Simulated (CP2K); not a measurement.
# C3H7BO (SMILES C=CCBO): GFN1-xTB, part 2 of 2

CP2K 2026.2. Earlier steps stand in the parts before.

## (3) The distorted shape at the same level

Contents of calc.inp:

```
&GLOBAL
   PROJECT calc
   RUN_TYPE ENERGY_FORCE
   PRINT_LEVEL MEDIUM
&END GLOBAL
&FORCE_EVAL
   METHOD QS
   &DFT
      &QS
         METHOD XTB
         EPS_DEFAULT 1.0E-10
         &XTB
            GFN_TYPE 1
            CHECK_ATOMIC_CHARGES F
         &END XTB
      &END QS
      # cluster boundary conditions
      &POISSON
         PERIODIC NONE
         POISSON_SOLVER ANALYTIC
      &END POISSON
      # SCF settings
      &SCF
         SCF_GUESS ATOMIC
         EPS_SCF 1.0E-06
         MAX_SCF 150
         &DIAGONALIZATION
            ALGORITHM STANDARD
         &END DIAGONALIZATION
         &MIXING
            METHOD BROYDEN_MIXING
            ALPHA 0.2
            NBUFFER 8
         &END MIXING
      &END SCF
      &PRINT
         &MOMENTS
            PERIODIC F
            REFERENCE COM
            MAX_MOMENT 1
         &END MOMENTS
         &MO ON
            ENERGIES T
            OCCUPATION_NUMBERS T
            NDIGITS 6
            &EACH
               QS_SCF 0
            &END EACH
            ADD_LAST NUMERIC
         &END MO
         &HIRSHFELD OFF
         &END HIRSHFELD
      &END PRINT
   &END DFT
   &SUBSYS
      # box in angstrom
      &CELL
         ABC 21.4 19.3 18.7
         PERIODIC NONE
      &END CELL
      &COORD
         SCALED T
         C    0.40148206   0.53997306   0.52183513
         C    0.44403234   0.51325891   0.47824733
         C    0.48356084   0.45265829   0.49688396
         B    0.55321911   0.47509788   0.51052369
         O    0.58304734   0.50543456   0.45805075
         H    0.39103327   0.52099358   0.57213759
         H    0.37469724   0.58489523   0.50495920
         H    0.45401953   0.53673637   0.42786241
         H    0.48182005   0.41510477   0.45202182
         H    0.46286070   0.42684523   0.54492235
         H    0.58007154   0.46514192   0.56523273
         H    0.62530276   0.51979736   0.46457599
      &END COORD
   &END SUBSYS
   &PRINT
      &FORCES ON
      &END FORCES
   &END PRINT
&END FORCE_EVAL
```

The run is started by

```
$ OMP_NUM_THREADS=1 cp2k.psmp -i calc.inp > calc.out 2>&1
```

Output:

```text
CP2K| version string:                                       CP2K version 2026.2
 CP2K| Input file name                                                  calc.inp

 GLOBAL| Basis set file name                                           BASIS_SET
 GLOBAL| Potential file name                                           POTENTIAL
 GLOBAL| Coordinate file name                                      __STD_INPUT__
 GLOBAL| Method name                                                        CP2K
 GLOBAL| Project name                                                       calc
 GLOBAL| Run type                                                   ENERGY_FORCE
 GLOBAL| FFT library                                                       FFTW3
 GLOBAL| Diagonalization library                                       ScaLAPACK
 GLOBAL| Global print level                                               MEDIUM
 GLOBAL| Total number of message passing processes                             1
 GLOBAL| Number of threads for this process                                    1
 GLOBAL| CPU model name                                                  UNKNOWN

 CELL| Volume [angstrom^3]:                                          7723.474000
 CELL| Vector a [angstrom]:      21.400     0.000     0.000   |a| =    21.400000
 CELL| Vector b [angstrom]:       0.000    19.300     0.000   |b| =    19.300000
 CELL| Vector c [angstrom]:       0.000     0.000    18.700   |c| =    18.700000
 CELL| Angle (b,c), alpha [degree]:                                    90.000000
 CELL| Angle (a,c), beta  [degree]:                                    90.000000
 CELL| Angle (a,b), gamma [degree]:                                    90.000000
 CELL| Numerically orthorhombic:                                             YES
 CELL| Periodicity                                                          NONE

 GENERATE|  Preliminary Number of Bonds generated:                             0
 GENERATE|  Achieved consistency in connectivity generation.

 xTB| Parameter file                                             xTB1_parameters
 xTB| Basis expansion STO-NG                                                   6
 xTB| Basis expansion STO-NG for Hydrogen                                      4
 xTB| Repulsive pair potential accuracy                               0.1000E-09
 xTB| Repulsive enhancement factor                                      0.000000
 xTB| Halogen interaction potential                                            T
 xTB| Halogen interaction potential cutoff radius                         20.000
 xTB| Nonbonded interactions                                                   F
 xTB| vdW potential type:                                              DFTD3(BJ)
 xTB| D3 Dispersion: Parameter                                         dftd3.dat
 xTB| Huckel constants ks kp kd                        1.850     2.250     2.000
 xTB| Huckel constants ksp k2sh                                  2.080     2.850
 xTB| Mataga-Nishimoto exponent                                            2.000
 xTB| Repulsion potential exponent                                         1.500
 xTB| Coordination number scaling kcn(s) kcn(p) kc     0.006    -0.003    -0.005
 xTB| Electronegativity scaling                                           -0.007
 xTB| Halogen potential scaling kxr kx2                          1.300     0.440
 xTB| SCC mixer:                                                       AUTO
 xTB| tblite accuracy:                                                 1.000E+00
 xTB| tblite SCC mixer damping:                                            0.400
 xTB| tblite SCC mixer iterations:                                           250
 xTB| tblite SCC mixer memory:                                               250
 xTB| tblite SCC mixer solver:                                         GVD
 xTB| tblite SCC mixer omega0:                                         1.000E-02
 xTB| tblite SCC mixer min weight:                                     1.000E+00
 xTB| tblite SCC mixer max weight:                                     1.000E+05
 xTB| tblite SCC mixer weight factor:                                  1.000E-02

 vdW POTENTIAL|                                                   Pair Potential
 vdW POTENTIAL|          DFT-D3 (Version 3.1)
 vdW POTENTIAL|          Potential Form: S. Grimme et al, JCP 132: 154104 (2010)
 vdW POTENTIAL|          BJ Damping: S. Grimme et al, JCC 32: 1456 (2011)
 vdW POTENTIAL|          Cutoff Radius [Bohr]:                             15.00
 vdW POTENTIAL|          s6 Scaling Factor:                               1.0000
 vdW POTENTIAL|          a1 Damping Factor:                               0.6300
 vdW POTENTIAL|          s8 Scaling Factor:                               2.4000
 vdW POTENTIAL|          a2 Damping Factor:                               5.0000
 vdW POTENTIAL|          Cutoff for CN calculation:                   0.1000E-05

 ATOMIC KIND INFORMATION

  1. Atomic kind: C                                     Number of atoms:       3

     Orbital Basis Set                                             Carbon_STO-6G

       Number of orbital shell sets:                                           2
       Number of orbital shells:                                               2
       Number of primitive Cartesian functions:                               12
       Number of Cartesian basis functions:                                    4
       Number of spherical basis functions:                                    4
       Norm type:                                                              2

[... 115 lines left out ...]
  Step     Update method      Time    Convergence         Total energy    Change
[... 38 lines left out ...]
  *** SCF run converged in    36 steps ***

  Core Hamiltonian energy:                                    -16.48518679250300
  Repulsive potential energy:                                   0.23142481562751
  Electronic energy:                                            0.03413214808980
  DFTB3 3rd order energy:                                       0.00257524237657
  Dispersion energy:                                           -0.00351202560251
  Correction for halogen bonding:                               0.00000000000000

  Total energy:                                               -16.22056661201164

 MULLIKEN POPULATION ANALYSIS

  # Atom   Element   Kind        Atomic population                    Net charge
       1     C          1                 4.110520                     -0.110520
       2     C          1                 4.001459                     -0.001459
       3     C          1                 4.134508                     -0.134508
[... 8 lines of this table left out ...]
      12     H          4                 0.646413                      0.353587
 # Total charge                          28.000000                     -0.000000

 TB_DIPOLE| Dipole type                                             non-periodic
 TB_DIPOLE| Ref. Point [Bohr]      20.05801808      18.16163413      17.38488236
 TB_DIPOLE| Moment [a.u.]           0.63588538      -0.03516345       0.11245564
 TB_DIPOLE| Moment [Debye]          1.61625927      -0.08937658       0.28583371
 TB_DIPOLE| Derivative [a.u.]       0.00000000       0.00000000       0.00000000

 MO| EIGENVALUES AND OCCUPATION NUMBERS
 MO|
 MO|  Index      Eigenvalue [a.u.]        Eigenvalue [eV]             Occupation
 MO|      1              -0.792944             -21.577105               2.000000
 MO|      2              -0.659577             -17.948014               2.000000
 MO|      3              -0.636417             -17.317781               2.000000
[... 10 lines of this table left out ...]
 MO|     14              -0.412764             -11.231869               2.000000
 MO| Sum:                                                              28.000000
 MO| E(Fermi):           -0.412764 a.u.        -11.231869 eV

 ENERGY| Total FORCE_EVAL ( QS ) energy [hartree]            -16.220566641100017

 FORCES| Atomic forces [hartree/bohr]
 FORCES|   Atom     x               y               z               |f|
 FORCES|      1  5.74167769E-03  1.80863570E-02 -3.72495284E-02   4.18044320E-02
 FORCES|      2 -6.18483319E-03  3.45953018E-03  1.15094724E-02   1.35162297E-02
 FORCES|      3 -9.00744263E-03 -2.17156011E-02  1.12067729E-02   2.60440610E-02
[... 9 lines of this table left out ...]
 FORCES| Sum     1.37910516E-16  1.47451495E-17 -5.17381277E-16
 FORCES| Total atomic force                                       5.35649247E-16

 MEMORY| Estimated peak process memory [MiB]                                 152

 -------------------------------------------------------------------------------
 ----                             MULTIGRID INFO                            ----
 -------------------------------------------------------------------------------
 total grid count     :          2756              cutoff [a.u.]            1.00

 -------------------------------------------------------------------------------
 -                                                                             -
 -                                T I M I N G                                  -
 -                                                                             -
 -------------------------------------------------------------------------------
 SUBROUTINE                       CALLS  ASD         SELF TIME        TOTAL TIME
                                MAXIMUM       AVERAGE  MAXIMUM  AVERAGE  MAXIMUM
 CP2K                                 1  1.0    0.006    0.006    0.185    0.185
 qs_init_subsys                       1  2.0    0.002    0.002    0.106    0.106
 qs_dispersion_pairpot_init           1  3.0    0.095    0.095    0.095    0.095
 qs_forces                            1  2.0    0.000    0.000    0.072    0.072
 qs_energies                          1  3.0    0.000    0.000    0.069    0.069
 scf_env_do_scf                       1  4.0    0.000    0.000    0.063    0.063
 scf_env_do_scf_inner_loop           36  5.0    0.002    0.002    0.063    0.063
 qs_scf_new_mos                      36  6.0    0.000    0.000    0.044    0.044
 cp_dbcsr_plus_fm_fm_t               38  7.9    0.000    0.000    0.024    0.024
 calculate_dm_sparse                 37  7.0    0.000    0.000    0.024    0.024
 dbcsr_multiply_generic              38  8.9    0.002    0.002    0.019    0.019
 eigensolver                         37  7.0    0.003    0.003    0.013    0.013
 qs_ks_update_qs_env                 36  6.0    0.000    0.000    0.012    0.012
 rebuild_ks_matrix                   37  6.9    0.000    0.000    0.011    0.011
 build_gfn1_xtb_ks_matrix            37  7.9    0.001    0.001    0.011    0.011
 -------------------------------------------------------------------------------

 -------------------------------------------------------------------------------
```

It took 0.56 s on 1 thread of Arm Neoverse N1, shared host; peak memory 0.15 GiB.

## (4) What came out

What follows sums up all 2 parts.

Level: GFN1-xTB.

| quantity | value |
| --- | --- |
| first shape: total energy | -16.22466 Eh |
| first shape: dipole moment (from atomic charges alone) | 1.72 D |
| first shape: HOMO energy | -11.26 eV |
| first shape: dispersion energy | -9.20 kJ/mol |
| first shape: largest force on an atom | 1.025 eV/Å |
| distorted shape: total energy | -16.22057 Eh |
| distorted shape: dipole moment (from atomic charges alone) | 1.64 D |
| distorted shape: HOMO energy | -11.23 eV |
| distorted shape: dispersion energy | -9.22 kJ/mol |
| distorted shape: largest force on an atom | 2.150 eV/Å |
| energy change with the atoms displaced | 0.111 eV |

In words: With the atoms displaced the energy rises by 0.11 eV (10.8 kJ/mol). The first shape isn't relaxed at this level, so the change isn't measured from a minimum. The largest force (first shape) is 1.02 eV/Å: the shape isn't a stationary point for this species at this level. The dipole (first shape) comes from point charges on the atoms alone, without atomic dipoles, so it is partial. The dipole (distorted shape) comes from point charges on the atoms alone, without atomic dipoles, so it is partial.
